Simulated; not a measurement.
# BaSr: what a guessed cell relaxes into, part 2 of 3

Aim: relax a trial structure of BaSr and see where it ends.

DFT PBE, scalar-relativistic, plane waves, PAW. The steps go on from the part before.

## Step 3: Rough relaxation on the coarse mesh

Edit input.yaml of step 2 so:

```diff
@@ -22 +22,6 @@
   eigenvalues: true
+relax:
+  adjacent_minimum: "off"
+  f_tol: 0.04
+  max_steps: 70
+  cell: { stress_2d_tol: 0.16 }
```

Launch:

```sh
$ dft run input.yaml --threads 1 --pin off --max-ram 2560MiB --backend cpu --events-out ev --progress --plain --runs-dir out
```

The program printed:

```text
Warning: crystal.periodic: the lattice vector that does not repeat stood 0.000° off the slab's normal, 17.000 Å along it as the deck builds it. The run solves the slab on a vector along the normal, 28.415 Å long, with every atom where it was (on the deck's vector they left 14.69 Å outside them, and the widest stretch free of ions among them is 2.31 Å). A fractional position that the run reports is one of the run's cell, which starts as this one, and not of the deck's: it goes into a deck with that cell's vectors. The slab on that cell runs as it stands in a deck that lists each atom with its symbol and moment, types crystal.periodic and leaves out crystal.checkpoint, crystal.saddle_side, crystal.structure_sha256, crystal.space_group, crystal.setting, crystal.reduce_to_primitive, crystal.supercell, crystal.defects and each atom's wyckoff. Where those keys changed the vectors of the plane, lay the indices of each lattice_plane and lattice_line anew on these rows. Along the normal they count this vector already. An outside_sphere can name other atoms there (type this run's as sites). In the order of the run's atom list the slab is: crystal.lattice: [[6.47778766, 0.0, 0.0], [-3.23889383, 5.60992984, 0.0], [0.0, -0.0, 28.414914520000004]]; position: [0.6666666700000001, 0.33333333000000004, 0.3397416037695686]; position: [0.33333333000000004, 0.6666666700000001, 0.25853575469422174];
Warning: the atoms were moved onto the symmetric positions of the space group found under crystal.symmetry.tolerance 1.0e-5 (fractional; no operation is sought that the atoms, as they stand in a round, miss by more than twice it, and no atom is moved by as much as it), and the run uses the moved positions. Before a round's move an operation carried an atom to 6.48e-8 Å from where it should land, the largest such distance. Atom 0 (counting from 0) moved farthest, by 3.74e-8 Å; the longest move in fractions of the cell, of whichever atom, is 4.7e-4 of the tolerance, in 1 round. To run the atoms as typed, lower crystal.symmetry.tolerance until the operations that they miss are no longer found, or set crystal.symmetry.detect: false (a key that needs symmetry detection or time reversal refuses this as the deck is read). The cell that the run holds for the slab and the positions used, fractions of it, in the order of the run's atom list, to be typed as slab_cell_height_set says: crystal.lattice: [[6.47778833325895, 0.0, 0.0], [-3.238894166629475, 5.609929256940707, 0.0], [0.0, 0.0, 28.414914520000004]]; position: [0.6666666666666667, 0.3333333333333334, 0.3397416037695686]; position: [0.3333333333333334, 0.6666666666666667, 0.25853575469422174]; The lattice was moved too: crystal.lattice misses the space group found at crystal.symmetry.tolerance 1.0e-5 in a digit that the deck types, which is why this is a warning: making the lattice exact moves one of its numbers by a whole unit of that number's last typed decimal, or more. The operation that it misses by the most changes a squared length by the fraction 3.60e-7. The run uses the lattice that is a stretch of the typed one, with no rotation, onto the one that keeps every operation to a double's rounding (on a very oblique basis the stretch itself rounds by more); the deck's lattice vector that moved farthest moved by 6.73e-7 Å. To run the lattice as typed, set crystal.symmetry.tolerance under 3.60e-7, the least fraction by which an operation that the lattice misses changes a squared length (the same key also sets how far an atom may lie from its image, so lowering it can lose operations that the atoms keep only within it), or set crystal.symmetry.detect: false, as for the atoms. crystal.lattice made exact, in Å and degrees: [[6.47778833325895, 0.0, 0.0], [-3.238894166629475, 5.609929256940707, 0.0], [0.0, 0.0, 28.414914520000004]]. It is of the cell that the run set for the slab: pasted over the deck's crystal.lattice together with the atoms' positions on it (this notice's atoms.positions_frac where the atoms moved, else slab_cell_height_set's deck.positions_frac) it runs the same cell (given as lengths and angles, that cell in the form's own orientation, a rigid turn of the misfit's size from the one run here, for which a checkpoint.post_process_only pass over this run's state can be refused: where this run relaxes nothing, give such a pass this deck's own crystal.lattice, as typed; behind a relaxation, as crystal.lattice, the state's own cell, identity.cell in its checkpoint.json), and a matrix so pasted ends this notice, except on a very skew basis of the lattice, where the rounding of the pasted numbers themselves can read as a misfit: the cell is then moved again, and that move is told again. The lattice as run is in this notice's lattice.as_run_ang field (Run.prep()["deck_notices"] in Python, the deck_notice line of an events file, deck_notices of dft run --dry-run=json, or deck_notices in record.json in the deck's checkpoint.write directory).
Warning: RAYON_NUM_THREADS=1 ignored (pool sized by the plan → 1); use --threads N
crystal.periodic: the lattice vector that does not repeat stood 0.000° off the slab's normal, 17.000 Å along it as the deck builds it. The run solves the slab on a vector along the normal, 28.415 Å long, with every atom where it was (on the deck's vector they left 14.69 Å outside them, and the widest stretch free of ions among them is 2.31 Å). A fractional position that the run reports is one of the run's cell, which starts as this one, and not of the deck's: it goes into a deck with that cell's vectors. The slab on that cell runs as it stands in a deck that lists each atom with its symbol and moment, types crystal.periodic and leaves out crystal.checkpoint, crystal.saddle_side, crystal.structure_sha256, crystal.space_group, crystal.setting, crystal.reduce_to_primitive, crystal.supercell, crystal.defects and each atom's wyckoff. Where those keys changed the vectors of the plane, lay the indices of each lattice_plane and lattice_line anew on these rows. Along the normal they count this vector already. An outside_sphere can name other atoms there (type this run's as sites). In the order of the run's atom list the slab is: crystal.lattice: [[6.47778766, 0.0, 0.0], [-3.23889383, 5.60992984, 0.0], [0.0, -0.0, 28.414914520000004]]; position: [0.6666666700000001, 0.33333333000000004, 0.3397416037695686]; position: [0.33333333000000004, 0.6666666700000001, 0.25853575469422174];
Engine: dft, x86_64-unknown-linux-gnu
Pseudopotentials: kind: paw
Pseudopotential: Ba, paw, valence charge 10, recommended cutoff 420 eV (normal), Ba.paw
Pseudopotential: Sr, paw, valence charge 10, recommended cutoff 420 eV (normal), Sr.paw
Functional definition: PBE
  parameter kappa = 0.804
  parameter beta = 0.06672455060314922
  exchange = pbe_x(kappa = kappa, mu = beta*pi^2/3)
  correlation = pbe_c(beta = beta)
Crystal: 2 atoms, lattice volume = 1032.596 Å³
Basis set: ecut = 420 eV, 20219 PW (Γ), exchange–correlation on 90×90×384 points (8 copies of the dense FFT grid, shifted against one another)
Bands: 14, of which v1, the nominal top of the filled ones, is band 10 counted from 1 (9 counted from 0)
Symmetry: 6 space group operations
Space group: P3m1 (ITA 156), of the structure as read, at distance tolerance 1.0e-4 Å
k-points: 3 of 9 (time reversal used)
Non-local potential: Ba, projectors of the file, l = 0: 3, l = 1: 2, l = 2: 2, l = 3: 2
Non-local potential: Sr, projectors of the file, l = 0: 3, l = 1: 2, l = 2: 2
PAW form: soft (Blöchl's): semilocal exchange-correlation on the pseudo side does not see the compensation charge
PAW one-centre angular grid: Ba, 194 points (default); XC on 64 Gauss nodes
PAW one-centre angular grid: Sr, 110 points (default); XC on 64 Gauss nodes
Initial density: superposition of atomic densities (neutral atoms: chi_scale 0, normalization atom), corrected by the library's trained network
Initial wavefunctions: pseudopotential atomic-orbital guess
Functional: x = pbe(κ = 0.804, μ = 0.2195149727645171), c = pbe(β = 0.06672455060314922)
SCF iter   1: F=—  HF=-9491.583821 eV  |F-HF|=—  |Δ(HF+E_count)|=         —  Δρ=8.26e-4  dr2=6.15e-2  ethr=1.77e-3  ⟨swp⟩=14.7  Hψ=536  notcnv=0
preconditioner: auto → LDOS  [insulator: Δε(μ)=0.176 eV  Ē_g=1.412 eV  σ=0.100 eV  W_gap=0.76  n_scr=54 (ndim 8)  ℏωp=2.3 eV  f_vac=0.700  D(μ)=3.86/eV (n_scr^D=6)  ε∞_Penn≈3.7  β→1.0]
SCF iter   2: F=—  HF=-9491.588371 eV  |F-HF|=—  |Δ(HF+E_count)|=   4.55e-3  Δρ=4.29e-4  dr2=7.26e-3  ethr=3.08e-4  ⟨swp⟩=3.0  Hψ=87  notcnv=0
SCF iter   3: F=—  HF=-9491.591351 eV  |F-HF|=—  |Δ(HF+E_count)|=   2.98e-3  Δρ=2.56e-4  dr2=2.12e-3  ethr=3.63e-5  ⟨swp⟩=2.7  Hψ=71  notcnv=0
SCF iter   4: F=—  HF=-9491.591638 eV  |F-HF|=—  |Δ(HF+E_count)|=   2.87e-4  Δρ=1.31e-4  dr2=3.41e-4  ethr=1.06e-5  ⟨swp⟩=2.0  Hψ=67  notcnv=0
SCF iter   5: F=—  HF=-9491.591590 eV  |F-HF|=—  |Δ(HF+E_count)|=   4.80e-5  Δρ=2.27e-5  dr2=1.03e-5  ethr=1.70e-6  ⟨swp⟩=2.0  Hψ=67  notcnv=0
SCF iter   6: F=—  HF=-9491.591588 eV  |F-HF|=—  |Δ(HF+E_count)|=   1.95e-6  Δρ=8.78e-6  dr2=2.46e-6  ethr=5.17e-8  ⟨swp⟩=2.3  Hψ=69  notcnv=0
SCF iter   7: F=—  HF=-9491.591590 eV  |F-HF|=—  |Δ(HF+E_count)|=   1.56e-6  Δρ=3.47e-6  dr2=4.96e-7  ethr=1.23e-8  ⟨swp⟩=3.0  Hψ=80  notcnv=0
SCF iter   8: F=-9491.591590 eV  HF=-9491.591590 eV  |F-HF|=9.29e-9  |Δ(HF+E_count)|=   9.80e-8  Δρ=1.06e-6  dr2=6.12e-8  ethr=5.00e-10  ⟨swp⟩=11.7  Hψ=331  notcnv=0
SCF 1 converged in 8 iterations: F = -9491.591590 eV  dr2 = 6.12e-8
relax step   1: F+E_penalty+E_count = -9491.59158967 eV  Δ(F+E_penalty+E_count) = +0.000e0 eV  max|allowed force component| = 1.005e-1 eV/Å  Δτ_max = 0.0000 Å  P = -0.572 N/m  Ω = 1032.596 Å³  fix = [c, alpha, beta]  reactions: c -0.000 N/m  (8 SCF iters, dr2 threshold 1.00e-7 eV, accepted)
Crystal: 2 atoms, lattice volume = 1006.086 Å³
Basis set: ecut = 420 eV, 19739 PW (Γ), exchange–correlation on 90×90×384 points (8 copies of the dense FFT grid, shifted against one another)
Initial density: handed on by an earlier stage of this run
Initial wavefunctions: those handed on with the density
iter 1 solved again at ethr=7.10e-6 eV; its pass at ethr=3.10e-3 eV (dr2=1.42e-3 eV) is discarded
SCF iter   1: F=—  HF=-9491.635695 eV  |F-HF|=—  |Δ(HF+E_count)|=         —  Δρ=2.88e-4  dr2=1.23e-3  ethr=7.10e-6  ⟨swp⟩=5.0  Hψ=501  notcnv=0
preconditioner: auto → LDOS  [insulator: Δε(μ)=0.168 eV  Ē_g=1.408 eV  σ=0.100 eV  W_gap=0.74  n_scr=54 (ndim 8)  ℏωp=2.3 eV  f_vac=0.695  D(μ)=4.12/eV (n_scr^D=6)  ε∞_Penn≈3.8  β→1.0]
SCF iter   2: F=—  HF=-9491.636156 eV  |F-HF|=—  |Δ(HF+E_count)|=   4.62e-4  Δρ=8.01e-5  dr2=2.04e-4  ethr=6.14e-6  ⟨swp⟩=3.0  Hψ=74  notcnv=0
SCF iter   3: F=—  HF=-9491.636223 eV  |F-HF|=—  |Δ(HF+E_count)|=   6.61e-5  Δρ=3.89e-5  dr2=2.89e-5  ethr=1.02e-6  ⟨swp⟩=2.0  Hψ=67  notcnv=0
SCF iter   4: F=—  HF=-9491.636233 eV  |F-HF|=—  |Δ(HF+E_count)|=   1.07e-5  Δρ=2.29e-5  dr2=1.18e-5  ethr=1.44e-7  ⟨swp⟩=2.3  Hψ=79  notcnv=0
SCF iter   5: F=—  HF=-9491.636233 eV  |F-HF|=—  |Δ(HF+E_count)|=   3.28e-7  Δρ=7.93e-6  dr2=1.06e-6  ethr=5.90e-8  ⟨swp⟩=2.3  Hψ=66  notcnv=0
SCF iter   6: F=-9491.636233 eV  HF=-9491.636233 eV  |F-HF|=7.67e-8  |Δ(HF+E_count)|=   3.08e-7  Δρ=1.84e-6  dr2=1.17e-7  ethr=1.00e-9  ⟨swp⟩=13.0  Hψ=322  notcnv=0
SCF 2 converged in 6 iterations: F = -9491.636233 eV  dr2 = 1.17e-7
relax step   2: F+E_penalty+E_count = -9491.63623327 eV  Δ(F+E_penalty+E_count) = -4.464e-2 eV  max|allowed force component| = 8.080e-2 eV/Å  Δτ_max = 0.0471 Å  P = -0.667 N/m  Ω = 1006.086 Å³  energy of the carried Pulay correction = +2.316e-5 eV  fix = [c, alpha, beta]  reactions: c -0.000 N/m  (6 SCF iters, dr2 threshold 2.00e-7 eV, accepted)
Crystal: 2 atoms, lattice volume = 977.159 Å³
Basis set: ecut = 420 eV, 19091 PW (Γ), exchange–correlation on 90×90×384 points (8 copies of the dense FFT grid, shifted against one another)
iter 1 solved again at ethr=7.31e-6 eV; its pass at ethr=3.10e-3 eV (dr2=1.46e-3 eV) is discarded
SCF iter   1: F=—  HF=-9491.687803 eV  |F-HF|=—  |Δ(HF+E_count)|=         —  Δρ=2.83e-4  dr2=1.24e-3  ethr=7.31e-6  ⟨swp⟩=4.3  Hψ=499  notcnv=0
preconditioner: auto → LDOS  [insulator: Δε(μ)=0.157 eV  Ē_g=1.416 eV  σ=0.100 eV  W_gap=0.70  n_scr=54 (ndim 8)  ℏωp=2.4 eV  f_vac=0.691  D(μ)=4.51/eV (n_scr^D=8)  ε∞_Penn≈3.8  β→1.0]
SCF iter   2: F=—  HF=-9491.688284 eV  |F-HF|=—  |Δ(HF+E_count)|=   4.80e-4  Δρ=7.15e-5  dr2=1.88e-4  ethr=6.22e-6  ⟨swp⟩=2.0  Hψ=48  notcnv=0
SCF iter   3: F=—  HF=-9491.688344 eV  |F-HF|=—  |Δ(HF+E_count)|=   6.09e-5  Δρ=2.90e-5  dr2=2.23e-5  ethr=9.38e-7  ⟨swp⟩=2.3  Hψ=53  notcnv=0
SCF iter   4: F=—  HF=-9491.688357 eV  |F-HF|=—  |Δ(HF+E_count)|=   1.20e-5  Δρ=1.40e-5  dr2=5.67e-6  ethr=1.12e-7  ⟨swp⟩=2.7  Hψ=72  notcnv=0
SCF iter   5: F=—  HF=-9491.688357 eV  |F-HF|=—  |Δ(HF+E_count)|=   1.70e-7  Δρ=6.24e-6  dr2=7.74e-7  ethr=2.84e-8  ⟨swp⟩=2.0  Hψ=66  notcnv=0
SCF iter   6: F=-9491.688357 eV  HF=-9491.688357 eV  |F-HF|=2.92e-8  |Δ(HF+E_count)|=   4.32e-8  Δρ=1.24e-6  dr2=4.45e-8  ethr=1.00e-9  ⟨swp⟩=12.7  Hψ=297  notcnv=0
SCF 3 converged in 6 iterations: F = -9491.688357 eV  dr2 = 4.45e-8
relax step   3: F+E_penalty+E_count = -9491.68835678 eV  Δ(F+E_penalty+E_count) = -5.212e-2 eV  max|allowed force component| = 6.628e-2 eV/Å  Δτ_max = 0.0444 Å  P = -0.767 N/m  Ω = 977.159 Å³  energy of the carried Pulay correction = +4.913e-5 eV  fix = [c, alpha, beta]  reactions: c -0.000 N/m  (6 SCF iters, dr2 threshold 2.00e-7 eV, accepted)
[... from here on, the SCF cycles and remarks between the steps are left out ...]
relax step   4: F+E_penalty+E_count = -9491.89777329 eV  Δ(F+E_penalty+E_count) = -2.094e-1 eV  max|allowed force component| = 2.373e-3 eV/Å  Δτ_max = 0.1540 Å  P = -1.130 N/m  Ω = 881.616 Å³  energy of the carried Pulay correction = +1.405e-4 eV  fix = [c, alpha, beta]  reactions: c -0.000 N/m  (8 SCF iters, dr2 threshold 2.00e-7 eV, accepted)
relax step   5: F+E_penalty+E_count = -9492.00139075 eV  Δ(F+E_penalty+E_count) = -1.036e-1 eV  max|allowed force component| = 7.969e-3 eV/Å  Δτ_max = 0.0377 Å  P = -1.253 N/m  Ω = 842.169 Å³  energy of the carried Pulay correction = +1.809e-4 eV  fix = [c, alpha, beta]  reactions: c -0.000 N/m  (8 SCF iters, dr2 threshold 2.00e-7 eV, accepted)
relax step   6: F+E_penalty+E_count = -9492.27262241 eV  Δ(F+E_penalty+E_count) = -2.712e-1 eV  max|allowed force component| = 1.684e-2 eV/Å  Δτ_max = 0.0829 Å  P = -1.501 N/m  Ω = 753.721 Å³  energy of the carried Pulay correction = +2.782e-4 eV  fix = [c, alpha, beta]  reactions: c -0.000 N/m  (9 SCF iters, dr2 threshold 2.00e-7 eV, accepted)
relax step   7: F+E_penalty+E_count = -9492.56238194 eV  Δ(F+E_penalty+E_count) = -2.898e-1 eV  max|allowed force component| = 1.673e-3 eV/Å  Δτ_max = 0.0789 Å  P = -1.565 N/m  Ω = 669.521 Å³  energy of the carried Pulay correction = +3.801e-4 eV  fix = [c, alpha, beta]  reactions: c -0.000 N/m  (9 SCF iters, dr2 threshold 2.00e-7 eV, accepted)
relax step   8: F+E_penalty+E_count = -9492.81311326 eV  Δ(F+E_penalty+E_count) = -2.507e-1 eV  max|allowed force component| = 4.373e-2 eV/Å  Δτ_max = 0.0677 Å  P = -1.307 N/m  Ω = 590.911 Å³  energy of the carried Pulay correction = +4.847e-4 eV  fix = [c, alpha, beta]  reactions: c -0.000 N/m  (8 SCF iters, dr2 threshold 2.00e-7 eV, accepted)
relax step   9: F+E_penalty+E_count = -9492.97054169 eV  Δ(F+E_penalty+E_count) = -1.574e-1 eV  max|allowed force component| = 8.982e-2 eV/Å  Δτ_max = 0.0428 Å  P = -0.608 N/m  Ω = 517.280 Å³  energy of the carried Pulay correction = +5.919e-4 eV  fix = [c, alpha, beta]  reactions: c -0.000 N/m  (9 SCF iters, dr2 threshold 2.00e-7 eV, accepted)
relax step  10: F+E_penalty+E_count = -9493.00196059 eV  Δ(F+E_penalty+E_count) = -3.142e-2 eV  max|allowed force component| = 3.471e-2 eV/Å  Δτ_max = 0.0070 Å  P = +0.013 N/m  Ω = 467.757 Å³  energy of the carried Pulay correction = +6.694e-4 eV  fix = [c, alpha, beta]  reactions: c +0.000 N/m  (9 SCF iters, dr2 threshold 2.00e-7 eV, accepted)
Basis set: ecut = 420 eV, 9173 PW (Γ), exchange–correlation on 60×60×384 points (8 copies of the dense FFT grid, shifted against one another)
Initial wavefunctions: pseudopotential atomic-orbital guess (no wavefunctions were taken with the density)
iter 1 solved again at ethr=2.61e-5 eV; its pass at ethr=3.10e-3 eV (dr2=5.21e-3 eV) is discarded
SCF iter   1: F=—  HF=-9493.001502 eV  |F-HF|=—  |Δ(HF+E_count)|=         —  Δρ=3.60e-5  dr2=8.33e-7  ethr=2.61e-5  ⟨swp⟩=4.0  Hψ=679  notcnv=0
eigensolver tolerance schedule: the retry pair's looser diagonalisation over-reported the residual by 6258.47 of it (diagonalisation noise at an unbounded share of the residual, at the tolerance the schedule requests for it); recorded, not acted on — ethr = c·dr2/N_el stays at c = 1.0e-1
preconditioner: auto → LDOS  [insulator: Δε(μ)=0.158 eV  Ē_g=1.810 eV  σ=0.100 eV  W_gap=0.61  n_scr=14 (ndim 8)  ℏωp=3.4 eV  f_vac=0.663  D(μ)=8.83/eV (n_scr^D=58)  ε∞_Penn≈4.6  β→1.0]
SCF iter   2: F=—  HF=-9493.001654 eV  |F-HF|=—  |Δ(HF+E_count)|=   1.52e-4  Δρ=1.03e-5  dr2=3.59e-7  ethr=4.16e-9  ⟨swp⟩=5.3  Hψ=151  notcnv=0
SCF iter   3: F=—  HF=-9493.001654 eV  |F-HF|=—  |Δ(HF+E_count)|=   9.36e-8  Δρ=2.83e-6  dr2=1.45e-8  ethr=1.79e-9  ⟨swp⟩=2.3  Hψ=66  notcnv=0
SCF iter   4: F=—  HF=-9493.001654 eV  |F-HF|=—  |Δ(HF+E_count)|=   3.77e-8  Δρ=7.49e-7  dr2=7.75e-9  ethr=7.26e-11  ⟨swp⟩=3.7  Hψ=96  notcnv=0
SCF iter   5: F=—  HF=-9493.001654 eV  |F-HF|=—  |Δ(HF+E_count)|=   6.37e-9  Δρ=2.35e-7  dr2=4.21e-10  ethr=3.87e-11  ⟨swp⟩=2.7  Hψ=73  notcnv=0
SCF iter   6: F=—  HF=-9493.001654 eV  |F-HF|=—  |Δ(HF+E_count)|=   1.90e-9  Δρ=1.02e-7  dr2=2.51e-10  ethr=1.00e-12  ⟨swp⟩=13.0  Hψ=315  notcnv=0
SCF iter   7: F=-9493.001654 eV  HF=-9493.001654 eV  |F-HF|=1.96e-10  |Δ(HF+E_count)|=  8.89e-10  Δρ=5.38e-8  dr2=1.32e-10  ethr=1.00e-12  ⟨swp⟩=4.0  Hψ=160  notcnv=0
SCF 11 converged in 7 iterations: F = -9493.001654 eV  dr2 = 1.32e-10
relax step  11: F+E_penalty+E_count = -9493.00165388 eV  Δ(F+E_penalty+E_count) = +3.067e-4 eV  max|allowed force component| = 3.473e-2 eV/Å  Δτ_max = 0.0000 Å  P = +0.012 N/m  Ω = 467.757 Å³  fix = [c, alpha, beta]  reactions: c +0.000 N/m  stress off target by 1.24e-2 N/m on what of the cell is left free  SCF on the basis re-selected at this cell (its energy is not comparable with the rows above)  (7 SCF iters)
basis re-selected at this cell: Δ(F+E_penalty+E_count) = +3.067e-4 eV, ΔP = -0.001 N/m vs the last step (what re-selecting the basis moved, of the pressure what is left beyond the Pulay correction that the steps carried, after the strain that the cell walked since its last selection, with what the two solves' SCF thresholds leave and, on support functions, any second-order correction that the steps lacked; it is no measure of the basis error at this ecutwfc). The dense FFT grid was sized anew with the basis: this SCF ran on 30×30×192 points, the steps before it on 45×45×192, so part of this shift can come from that change (see relax.cell in the input reference). This SCF's stress stands 1.24e-2 N/m from its target on what of the cell is left free (relax.cell.stress_2d_tol is 1.60e-1 N/m) and its largest allowed force component is 3.47e-2 eV/Å (relax.f_tol is 4.00e-2 eV/Å): within both
SCF converged after 7 iterations
Free energy (F): -9493.001654 eV
Harris-Foulkes:  -9493.001654 eV  (|F-HF|=1.96e-10)
Internal energy: -9492.957480 eV  (E = F + TS)
E sigma→0 (E₀):  -9492.979567 eV
Entropy (-TS):   -0.044174 eV (-22.087 meV/atom)
Fermi energy:    -2.378236 eV
--- Per-component energies (eV) ---
  E_band       = -383.791188
  E_kinetic    = 407.413301
  E_local      = -12207.689110  (includes V_loc(G=0)·N_el)
  E_nonlocal   = 260.081433
  E_hartree    = 5762.401884
  E_xc         = -337.036088
  E_vxc        = -291.902538  (∫ρ·V_xc dr)
  E_paw        = -7920.576370  (= ΣΔE_a)
  E_vpaw       = -76.498360  (= ΣTr[D̂ρ^β])
  E_aug_tail   = -0.000003  (compensation charges beyond the density's cutoff)
  E_ewald      = 4542.447473
  E_smearing   = -0.044174  (= −TS)
  E_closure    = 0.000000  (closes the sum)
  Σ components = -9493.001654   (vs F -9493.001654, Δ=0.00e0)
--- Forces (eV/Å), atoms counted from 1 ---
  atom   1  Ba     0.00000000    -0.00000000    -0.03473453
  atom   2  Sr     0.00000000    -0.00000000     0.03473237
  max |Σ_I F_I| component: 2.16e-6 eV/Å
--- 2D stress c σ (N/m, compression-positive) ---
        0.012389       0.000000      -0.000000
        0.000000       0.012389      -0.000000
       -0.000000      -0.000000       0.000000
  P = ½ c Tr σ = 0.0124 N/m
--- Band table (eV) ---
  k-point 0: bands = ["-39.4032", "-31.5176", "-21.4516", "-21.2860", "-21.2860", "-16.8019", "-16.4480", "-16.4480", "-5.3655", "-4.1636", "-2.1634", "-2.0608", "-0.9720", "-0.6881"]
  k-point 1: bands = ["-39.3981", "-31.4907", "-21.4395", "-21.3747", "-21.3074", "-16.7790", "-16.7523", "-16.5249", "-4.0325", "-3.0115", "-2.2971", "-1.9433", "-1.6523", "-1.0015"]
  k-point 2: bands = ["-39.3956", "-31.4771", "-21.4334", "-21.3692", "-21.3679", "-16.7551", "-16.7520", "-16.7273", "-2.5118", "-2.3535", "-2.3388", "-1.6443", "-1.6254", "-1.4999"]
--- Relaxed structure (10 steps of the walk, 10 accepted, 1 SCFs on fresh bases) ---
  F+E_penalty+E_count = -9493.00165388 eV   max|allowed force component| = 3.473e-2 eV/Å   (the final SCF, on the basis selected at the relaxed cell)
  cell:  # Å, volume = 467.7569 Å³
    - [4.359850472025466, -4.937234246528321e-34, 7.612127739443281e-82]
    - [-2.179925236012733, 3.77574126547563, 2.346216997095876e-82]
    - [3.3390711135320944e-81, 3.116198563776273e-81, 28.414914520000004]
  atoms:
    - { symbol: Ba, position: [0.6666666666666666, 0.33333333333333337, 0.35904662742131704] }
    - { symbol: Sr, position: [0.3333333333333334, 0.6666666666666667, 0.23923073104247308] }
```

Wall time 3.7 min (1 thread of Intel Xeon at 2.50GHz (Skylake/Cascade Lake), shared host); peak memory 0.78 GiB.

The steps of the relaxation:

| step | energy from step 1 (eV/cell) | largest force component (eV/Å) | area (Å²) |
| --- | --- | --- | --- |
| 1 | 0.0000 | 0.1005 | 36.340 |
| 2 | -0.0446 | 0.0808 | 35.407 |
| 3 | -0.0968 | 0.0663 | 34.389 |
| 4 | -0.3062 | 0.0024 | 31.027 |
| 5 | -0.4098 | 0.0080 | 29.638 |
| 6 | -0.6810 | 0.0168 | 26.526 |
| 7 | -0.9708 | 0.0017 | 23.562 |
| 8 | -1.2215 | 0.0437 | 20.796 |
| 9 | -1.3790 | 0.0898 | 18.205 |
| 10 | -1.4104 | 0.0347 | 16.462 |
| 11 | -1.4101 | 0.0347 | 16.462 |

Step 1 is the start. The plane-wave basis is chosen anew at step 11, where the geometry repeats and the energy can jump. The program itself set the box along c to 28.4 Å, to cut off the images.

|  | before | after |
| --- | --- | --- |
| a (Å) | 6.478 | 4.360 |
| b (Å) | 6.478 | 4.360 |
| γ (°) | 120.0 | 120.0 |
| area (Å²/atom) | 18.17 | 8.23 |
| thickness between outermost nuclei (Å) | 2.31 | 3.40 |
| shortest distance (Å) | 4.394 | 4.234 |
| layer group | p3m1 (No. 69) | p3m1 (No. 69) |

[end of part 2 of 3]
